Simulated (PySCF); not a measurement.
# How the numerical set-up moves the result for NaEu (septet)

Which parts of the numerical set-up matter for NaEu (septet)? Each run edits the base script.

The runs use PySCF 2.14.0; each script names its method and basis.

3 further runs of the same task are left out: 3 that didn't finish.

### 1 Where the work starts

NaEu (septet): 2 atoms, charge 0, spin multiplicity 7.

Bond lengths: Na1–Eu2 3.085 Å.

### 2 The run that the others are compared with

Input file input.py:

```python
from pyscf import gto, scf

mol = gto.M(
    atom='Na 0 0 0; Eu 0 0 3.085',
    basis='jorge-dzp',
    charge=0,
    spin=6,
    verbose=4,
)
mf = scf.UHF(mol)
mf.level_shift = 0.3
mf = mf.newton()
mf.kernel()
mf.dip_moment()
print('orbital energies (hartree):', [e[max(0, n-3):n+3].round(4) for e, n in zip(mf.mo_energy, mol.nelec)])
```

On the command line:

```sh
python input.py
```

The log of this run is left out.

It gives: E(SCF) = -10567.690180 Eh, 6 macro-iterations, ⟨S²⟩ = 13.097, μ = 1.59 D.

⟨S²⟩ = 13.10 against 12.00 for a pure state: the determinant is spin-contaminated. No relativity is included for the heavy element. The bond length is a typed value, not an optimised one. No search for the lowest state was made; open d or f shells can end in a higher solution. The septet is typed in the script; nothing here shows that it is the ground state.

### 3 Spin-free X2C on

Variant 1 changes spin-free X2C: off → on.

Changes to input.py since step 2:

```diff
@@ -10,2 +10,3 @@
 mf = scf.UHF(mol)
+mf = mf.sfx2c1e()
 mf.level_shift = 0.3
```

On the command line:

```sh
python input.py
```

The log of the run:

```text
PySCF version 2.14.0

[INPUT] verbose = 4
[INPUT] num. atoms = 2
[INPUT] num. electrons = 74
[INPUT] charge = 0
[INPUT] spin (= nelec alpha-beta = 2S) = 6
[INPUT] symmetry False subgroup None
[INPUT] Mole.unit = angstrom
[INPUT] Symbol           X                Y                Z      unit          X                Y                Z       unit  Magmom
[INPUT]  1 Na     0.000000000000   0.000000000000   0.000000000000 AA    0.000000000000   0.000000000000   0.000000000000 Bohr   0.0
[INPUT]  2 Eu     0.000000000000   0.000000000000   3.085000000000 AA    0.000000000000   0.000000000000   5.829805094283 Bohr   0.0

nuclear repulsion = 118.871898595643
number of shells = 33
number of NR pGTOs = 200
number of NR cGTOs = 95
basis = jorge-dzp
ecp = {}

******** <class 'pyscf.soscf.newton_ah.SecondOrdersfX2C1eUHF'> ********
method = SecondOrdersfX2C1eUHF
initial guess = minao
damping factor = 0
level_shift factor = 0.3
DIIS = <class 'pyscf.scf.diis.CDIIS'>
diis_start_cycle = 1
diis_space = 8
diis_damp = 0
SCF conv_tol = 1e-09
SCF conv_tol_grad = None
SCF max_cycles = 50
direct_scf = True
direct_scf_tol = 1e-13
number electrons alpha = 40  beta = 34

******** <class 'pyscf.x2c.sfx2c1e.SpinFreeX2CHelper'> ********
approx = 1e
xuncontract = 1
******** <class 'pyscf.x2c.sfx2c1e.sfX2C1eUHF'> Newton solver flags ********
SCF tol = 1e-09
conv_tol_grad = None
max. SCF cycles = 50
direct_scf = True
direct_scf_tol = 1e-13
max_cycle_inner = 12
max_stepsize = 0.05
ah_start_tol = 1e+09
ah_level_shift = 0
ah_conv_tol = 1e-12
ah_lindep = 1e-14
ah_start_cycle = 1
ah_max_cycle = 40
ah_grad_trust_region = 2.5
kf_interval = 4
kf_trust_region = 5
canonicalization = True
Set conv_tol_grad to 3.16228e-05
[... the frontier-level lines of each cycle are left out ...]

Initial guess E= -10841.859712859  |g|= 1.52181
macro= 0  E= -10842.186941451  delta_E= -0.327229  |g|= 0.583602  3 KF 16 JK
macro= 1  E= -10842.2811587703  delta_E= -0.0942173  |g|= 0.467367  3 KF 16 JK
macro= 2  E= -10842.5766861091  delta_E= -0.295527  |g|= 0.35158  3 KF 17 JK
macro= 3  E= -10842.6373541435  delta_E= -0.060668  |g|= 0.0171784  4 KF 24 JK
macro= 4  E= -10842.6377371253  delta_E= -0.000382982  |g|= 0.000144303  3 KF 14 JK
macro= 5  E= -10842.6377371253  delta_E= -9.09495e-12  |g|= 1.04048e-05  1 KF 2 JK
Canonicalize SCF orbitals
macro X = 6  E=-10842.6377371253  |g|= 1.04048e-05  total 18 KF 96 JK
converged SCF energy = -10842.6377371253  <S^2> = 13.089495  2S+1 = 7.3046545
Dipole moment(X, Y, Z, Debye): -0.00000, -0.00000,  1.59705
orbital energies (hartree): [array([-0.6472, -0.6469, -0.2006,  0.0176,  0.0293,  0.0293]), array([-1.0112, -0.2134, -0.147 ,  0.0224,  0.0224,  0.035 ])]
```

Wall time 14 s (1 thread, shared host).

This run: E(SCF) = -10842.637737 Eh, 6 macro-iterations, ⟨S²⟩ = 13.089, μ = 1.60 D.

⟨S²⟩ = 13.09 against 12.00 for a pure state: the determinant is spin-contaminated.

### 4 Jorge-dzp-dkh (X2C on)

Variant 2 changes basis set: jorge-dzp → jorge-dzp-dkh; spin-free X2C: off → on.

Changes to input.py since step 2:

```diff
@@ -4,3 +4,3 @@
     atom='Na 0 0 0; Eu 0 0 3.085',
-    basis='jorge-dzp',
+    basis='jorge-dzp-dkh',
     charge=0,
@@ -10,2 +10,3 @@
 mf = scf.UHF(mol)
+mf = mf.sfx2c1e()
 mf.level_shift = 0.3
```

On the command line:

```sh
python input.py
```

The log of the run:

```text
[... 15 set-up lines left out, the same as in an earlier log ...]
number of NR pGTOs = 199
[... 1 set-up line left out, the same as in an earlier log ...]
basis = jorge-dzp-dkh
[... 41 set-up lines left out, the same as in an earlier log ...]
[... the frontier-level lines of each cycle are left out ...]
[... 1 set-up line left out, the same as in an earlier log ...]
[... 1 set-up line left out, the same as in an earlier log ...]
[... 1 set-up line left out, the same as in an earlier log ...]
Initial guess E= -10991.2963811268  |g|= 1.31598
macro= 0  E= -10991.6420764695  delta_E= -0.345695  |g|= 0.513508  3 KF 16 JK
macro= 1  E= -10991.7098492219  delta_E= -0.0677728  |g|= 0.0656607  4 KF 21 JK
macro= 2  E= -10991.7380413599  delta_E= -0.0281921  |g|= 0.158892  3 KF 18 JK
macro= 3  E= -10991.8988029017  delta_E= -0.160762  |g|= 0.206574  3 KF 18 JK
macro= 4  E= -10991.9126546331  delta_E= -0.0138517  |g|= 0.00718745  4 KF 13 JK
macro= 5  E= -10991.9126601075  delta_E= -5.47436e-06  |g|= 3.20871e-05  3 KF 10 JK
macro= 6  E= -10991.9126601075  delta_E= 5.45697e-12  |g|= 1.13465e-05  1 KF 2 JK
Canonicalize SCF orbitals
macro X = 7  E=-10991.9126601075  |g|= 1.13465e-05  total 22 KF 106 JK
converged SCF energy = -10991.9126601075  <S^2> = 13.088298  2S+1 = 7.3043271
Dipole moment(X, Y, Z, Debye): -0.00001, -0.00000,  1.58760
orbital energies (hartree): [array([-0.5987, -0.5984, -0.2019,  0.0178,  0.0296,  0.0296]), array([-1.0198, -0.2148, -0.1473,  0.0224,  0.0224,  0.0347])]
```

Run time: 15 s. Hardware: 1 thread, shared host.

Result: E(SCF) = -10991.912660 Eh, 7 macro-iterations, ⟨S²⟩ = 13.088, μ = 1.59 D.

⟨S²⟩ = 13.09 against 12.00 for a pure state: the determinant is spin-contaminated.

### 5 All runs together

```
                   run  E(SCF) (hartree)  from base (eV)   cycles  gap, α spin (eV)  SCF dipole (D)  functions
                  base     -10567.690180               0  6 macro              5.77            1.59         95
      spin-free X2C on     -10842.637737      -7481.7042  6 macro              5.94            1.60         95
jorge-dzp-dkh (X2C on)     -10991.912660  not comparable  7 macro              5.98            1.59         95
```

Wall time on 1 thread, shared host, start-up included: base 13 s; spin-free X2C on 14 s; jorge-dzp-dkh (X2C on) 15 s.

What this shows: Scalar relativity lowers the total energy by 7481.70 eV, nearly all of it in the inner shells; a basis contracted without relativity catches only part of it.
